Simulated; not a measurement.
**GaH8NSi: energies of removing a hydrogen from a Python script**

A script is to give energies of removing a hydrogen; the system is GaH8NSi. SMILES: [SiH3][NH2+][GaH3-].

All numbers are computed with the Python package of the program. Level of theory: PBE0/cc-pVDZ.

### 1 The system

Bond lengths: Si1–N2 1.733 Å, N2–Ga3 1.881 Å, Si1–H4 1.451 Å, Si1–H5 1.479 Å, Si1–H6 1.497 Å, N2–H7 1.028 Å, N2–H8 1.034 Å, Ga3–H9 1.667 Å, Ga3–H10 1.604 Å, Ga3–H11 1.628 Å. Angles (14 of 18 angles, heavy atoms first): Si1–N2–Ga3 107.5°, Si1–N2–H7 110.6°, Si1–N2–H8 108.9°, Ga3–N2–H7 108.9°, Ga3–N2–H8 108.2°, N2–Si1–H4 110.5°, N2–Si1–H5 112.8°, N2–Si1–H6 112.5°, N2–Ga3–H9 110.8°, N2–Ga3–H10 111.4°, N2–Ga3–H11 110.2°, H7–N2–H8 112.6°, H4–Si1–H5 105.4°, H4–Si1–H6 106.1°.

The script holds or builds the structure itself.

### 2 The script

File bde.py:

```python
import dft as az

SETTINGS = {
    "basis_set": "cc-pVDZ",
    "xc": "pbe0",
}


def total_energy(molecule, charge=0, unpaired=0):
    calc = (
        molecule.calculation()
        .basis(gaussian=SETTINGS["basis_set"])
        .functional(SETTINGS["xc"])
    )
    if charge:
        calc = calc.charge(charge)
    if unpaired:
        calc = calc.spin("collinear", total=unpaired)
    report = calc.run().report
    if report["published_state_doubts"]:
        print("  doubts:", report["published_state_doubts"])
    return report["free_energy_ev"]

def without(molecule, index):
    rest = az.Crystal.molecule()
    for i, site in enumerate(molecule.cartesian_sites):
        if i != index:
            rest = rest.atom(site.symbol, site.position_ang)
    return rest

geometry_ang = [
    ("Si", [-0.9675, 0.9393, -0.5299]),
    ("N", [-0.5254, -0.6675, -0.0537]),
    ("Ga", [1.2562, -0.6085, 0.5453]),
    ("H", [-2.3337, 0.9661, -1.0182]),
    ("H", [-0.1427, 1.4537, -1.6443]),
    ("H", [-0.9138, 1.9093, 0.6086]),
    ("H", [-1.125, -0.9943, 0.715]),
    ("H", [-0.5679, -1.2861, -0.8815]),
    ("H", [1.4042, 0.404, 1.8611]),
    ("H", [2.244, -0.0851, -0.6055]),
    ("H", [1.7369, -2.088, 1.0236]),
]
molecule = az.Crystal.molecule()
for symbol, xyz in geometry_ang:
    molecule = molecule.atom(symbol, xyz)

whole = total_energy(molecule, 0)
hydrogen = total_energy(az.Crystal.molecule().atom("H", (0, 0, 0)), 0, 1)
print(f"E(molecule) = {whole:.5f} eV, E(H) = {hydrogen:.5f} eV")
for index in [5, 7, 10]:
    radical = total_energy(without(molecule, index), 0, 1)
    print(f"H{index}: homolysis {96.485332 * (radical + hydrogen - whole):.1f} kJ/mol")
    anion = total_energy(without(molecule, index), -1)
    print(f"H{index}: loss of a proton {96.485332 * (anion - whole):.1f} kJ/mol")
```

### 3 Launch

Run with:

```
python bde.py
```

The log of the run:

```text
E(molecule) = -61862.09162 eV, E(H) = -13.61358 eV
H5: homolysis 382.4 kJ/mol
H5: loss of a proton 1568.9 kJ/mol
H7: homolysis 433.7 kJ/mol
H7: loss of a proton 1397.5 kJ/mol
H10: homolysis 340.5 kJ/mol
H10: loss of a proton 1711.2 kJ/mol
```

It took 34 s on 1 thread of Intel Xeon Platinum 8375C at 2.90GHz (Ice Lake), shared host; peak memory 0.34 GiB.

### 4 What the script built

Run 8 starts from these 10 atoms:

```xyz
10

Si   -0.968    0.939   -0.530
N    -0.525   -0.667   -0.054
Ga    1.256   -0.609    0.545
H    -2.334    0.966   -1.018
H    -0.143    1.454   -1.644
H    -0.914    1.909    0.609
H    -1.125   -0.994    0.715
H    -0.568   -1.286   -0.881
H     1.404    0.404    1.861
H     2.244   -0.085   -0.606
```

### 5 Run by run

One row for each of the 8 runs:

| run | system | unpaired or total moment | energy (eV) | <S²> | SCF cycles | CPU time (s) |
| --- | --- | --- | --- | --- | --- | --- |
| 1 | GaH8NSi | not set | -61862.0916 | 0.00 | 15 | 3.5 |
| 2 | H | 1 | -13.6136 | 0.75 | 6 | 0.03 |
| 3 | GaH7NSi | 1 | -61844.5148 | 0.75 | 18 | 5.1 |
| 4 | GaH7NSi, charge -1 | not set | -61845.8314 | 0.00 | 17 | 3.2 |
| 5 | GaH7NSi | 1 | -61843.9829 | 0.77 | 43 | 9.6 |
| 6 | GaH7NSi, charge -1 | not set | -61847.6071 | 0.00 | 15 | 3.2 |
| 7 | GaH7NSi | 1 | -61844.9488 | 0.75 | 19 | 5.5 |
| 8 | GaH7NSi, charge -1 | not set | -61844.3562 | 0.00 | 20 | 3.4 |

Totals carry meaning only in balanced differences at one level of theory.

### 6 What came out

| quantity | value |
| --- | --- |
| weakest bond to hydrogen among those tried (homolysis) | H10 (counted from 0), 340.5 kJ/mol |
| easiest loss of a proton among those tried | H7, 1397.5 kJ/mol |
| runs compared | 8 |

What this shows: Atoms are numbered as in the script, from 0. The fragments aren't relaxed and zero-point energy is left out, so these aren't bond dissociation enthalpies. Losing a bare proton in the gas phase costs far more than homolysis, as charges must be parted. All 8 runs converged, in 6 to 43 cycles. Notes:
- The geometry is a force-field or estimated start, not a minimum of this method, and the basis set is short of its limit. All parts are taken at fixed geometry, without zero-point energy.
- Anions want diffuse functions, which this basis lacks.
